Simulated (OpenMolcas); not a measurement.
**Se: a chain of runs**

We compute a series of 9 runs (ROHF/def2-TZVPP, CASSCF(6,4)/def2-TZVPP, CASPT2(6,4)/def2-TZVPP, CASPT2[IPEA 0](6,4)/def2-TZVPP, SC-NEVPT2(6,4)/def2-TZVPP, PC-NEVPT2(6,4)/def2-TZVPP, MC-PDFT[tPBE](6,4)/def2-TZVPP, MC-PDFT[ftPBE](6,4)/def2-TZVPP, and more) of Se. 

The calculation is run with OpenMolcas 26.06.

### 1 The energy at ROHF/def2-TZVPP (run 1)

coord.xyz

```xyz
1

Se     0.000000     0.000000     0.000000
```

step1.inp

```
* Se Hartree-Fock

&GATEWAY
 BasLib=$CurrDir
 Coord=coord.xyz
 Basis=def2-TZVPP
 Group=NoSym

&SEWARD

&SCF
 UHF
 Spin=3
 PrOrbitals=1 2

&RASSCF
 FileOrb=$Project.UnaOrb
 Spin=3
 Nactel=2 0 0
 Inactive=16
 Ras2=2
 OutOrbitals=Canonical
 OrbListing=Nothing
```

The basis set def2-TZVPP is read from a file made from the Basis Set Exchange's data (not shown).

The run is started by

```console
$ export MOLCAS_MEM=1860
$ pymolcas step1.inp > step1.log
```

Standard output:

```text
--- Start Module: gateway ---
[...]
--- Stop Module: gateway /rc=_RC_ALL_IS_WELL_ ---
[...]
      Basis functions           48
[...]
--- Start Module: scf ---
[...]
       Convergence after  20 Iterations
[...]
::    Total SCF energy                              -2399.8271910751
[...]
      Total spin, S                                     1.0033990648
[...]
--- Stop Module: scf /rc=_RC_ALL_IS_WELL_ ---
[...]
--- Start Module: rasscf ---
[...]
      Number of active orbitals                  2
[...]
      Spin quantum number                      1.0
[...]
      Active orbitals                            2
[...]
      Number of CSFs                             1
[...]
      Number of root(s) required                 1
[...]
      Convergence after  8 iterations
[...]
      printout of CI-coefficients larger than  0.05 for root  1
      energy=   -2399.822165
      conf/sym  11     Coeff  Weight
             1  uu   1.00000 1.00000
      Natural orbitals and occupation numbers for root  1
      sym 1:   1.000000   1.000000
      ************************************************************************************************************************
      *                                                    Final results                                                     *
[...]
::    RASSCF root number  1 Total energy:  -2399.82216469
[...]
      Total electronic charge=   34.000000
      Total            charge=   -0.000000
[...]
      Dipole Moment (debye):
      Origin of the operator (angstrom)=    0.0000    0.0000    0.0000
                   X= -1.4436E-09               Y= -5.7929E-10               Z=  1.3318E-09           Total=  2.0477E-09
      Quadrupole Moment (debye*angstrom):
[...]
--- Stop Module: rasscf /rc=_RC_ALL_IS_WELL_ ---
[...]
```

It took 5.7 s on 1 thread of AMD EPYC 7R43 (Zen 3), shared host; peak memory 0.38 GiB.

### 2 The Se atom: a single-point energy at CASSCF(6,4)/def2-TZVPP (run 2)

coord.xyz is that of step 1.

step2.input

```
>>> EXPORT MOLCAS_PRINT=2
&gateway
baslib=$CurrDir
coord=coord.xyz
basis=def2-TZVPP
group=NoSym
&seward
&rasscf
fileorb=$CurrDir/step1.RasOrb
spin=3
nactel=6 0 0
inactive=14
ras2=4
orblisting=Nothing
```

The basis set def2-TZVPP is read from a file made from the Basis Set Exchange's data (not shown).

Run the same way, it converges to -2399.82216 Eh (log not shown).

Runs 3 to 6 aren't shown in full; the table further down has their settings and results.

### 3 The Se atom: the energy at MC-PDFT[tPBE](6,4)/def2-TZVPP (run 7)

coord.xyz is that of step 2.

step7.input

```
>>> EXPORT MOLCAS_PRINT=2

&GATEWAY
  BASLIB = $CurrDir
  COORD = coord.xyz
  BASIS = def2-TZVPP
  GROUP = NoSym

&SEWARD

&RASSCF
  FILEORB = $CurrDir/step2.RasOrb
  SPIN = 3
  NACTEL = 6 0 0
  INACTIVE = 14
  RAS2 = 4
  ORBLISTING = Nothing

&MCPDFT
  KSDFT = T:PBE
```

The basis set def2-TZVPP is read from a file made from the Basis Set Exchange's data (not shown).

Run the same way, it converges to -2401.10660 Eh (log not shown).

Run 8 isn't shown in full; the table further down has it.

### 4 The Se atom: a single-point energy at MRCI(6,4)/def2-TZVPP (run 9)

coord.xyz is that of step 3.

step9.input

```
&GATEWAY
 BASLIB=$CurrDir
 COORD=coord.xyz
 BASIS=def2-TZVPP
 GROUP=NoSym

&SEWARD

&RASSCF
 FILEORB=$CurrDir/step2.RasOrb
 SPIN=3
 NACTEL=6 0 0
 INACTIVE=14
 RAS2=4
 ORBLISTING=Nothing

&MOTRA
 LUMORB
 FROZEN=9

&GUGA
 ELECTRONS=16
 SPIN=3
 INACTIVE=5
 ACTIVE=4
 CIALL=1

&MRCI
 SDCI
```

The basis set def2-TZVPP is read from a file made from the Basis Set Exchange's data (not shown).

Run the same way, it converges to -2400.04218 Eh (log not shown).

### 5 All runs side by side

| run | level | active rule | inactive | energy (Eh) | dipole moment (D) of the reference | wall time |
| --- | --- | --- | --- | --- | --- | --- |
| 1 | ROHF/def2-TZVPP | – | – | -2399.822165 | 0.00 | 5.7 s |
| 2 | CASSCF(6,4)/def2-TZVPP | full valence | 14 | -2399.822165 | 0.00 | 3.6 s |
| 3 | CASPT2(6,4)/def2-TZVPP | full valence | 14 | -2400.042186 | 0.00 | 3.9 s |
| 4 | CASPT2[IPEA 0](6,4)/def2-TZVPP | full valence | 14 | -2400.050660 | 0.00 | 3.9 s |
| 5 | SC-NEVPT2(6,4)/def2-TZVPP | full valence | 14 | -2400.034352 | 0.00 | 3.9 s |
| 6 | PC-NEVPT2(6,4)/def2-TZVPP | full valence | 14 | -2400.034803 | 0.00 | 3.6 s |
| 7 | MC-PDFT[tPBE](6,4)/def2-TZVPP | full valence | 14 | -2401.106604 | 0.00 | 3.9 s |
| 8 | MC-PDFT[ftPBE](6,4)/def2-TZVPP | full valence | 14 | -2401.399873 | 0.00 | 4.2 s |
| 9 | MRCI(6,4)/def2-TZVPP | full valence | 14 | -2400.042180 | 0.00 | 9 s |

### 6 Summary of results

```
                                      quantity           value
                  Se atom, run 9: total energy  -2400.04218 Eh
Se atom, run 9: dipole moment (CASSCF density)          0.00 D
```

**Reading.** Below the ROHF energy at the same shape and in the same basis (def2-TZVPP): CASSCF(6,4) +0.0 mEh; CASPT2(6,4) -220.0 mEh; CASPT2[IPEA 0](6,4) -228.5 mEh; SC-NEVPT2(6,4) -212.2 mEh; PC-NEVPT2(6,4) -212.6 mEh; MRCI(6,4) -220.0 mEh. Active-space methods hold only the correlation inside their space unless a perturbation or CI step follows. All runs together took 42 s, the longest 9 s.
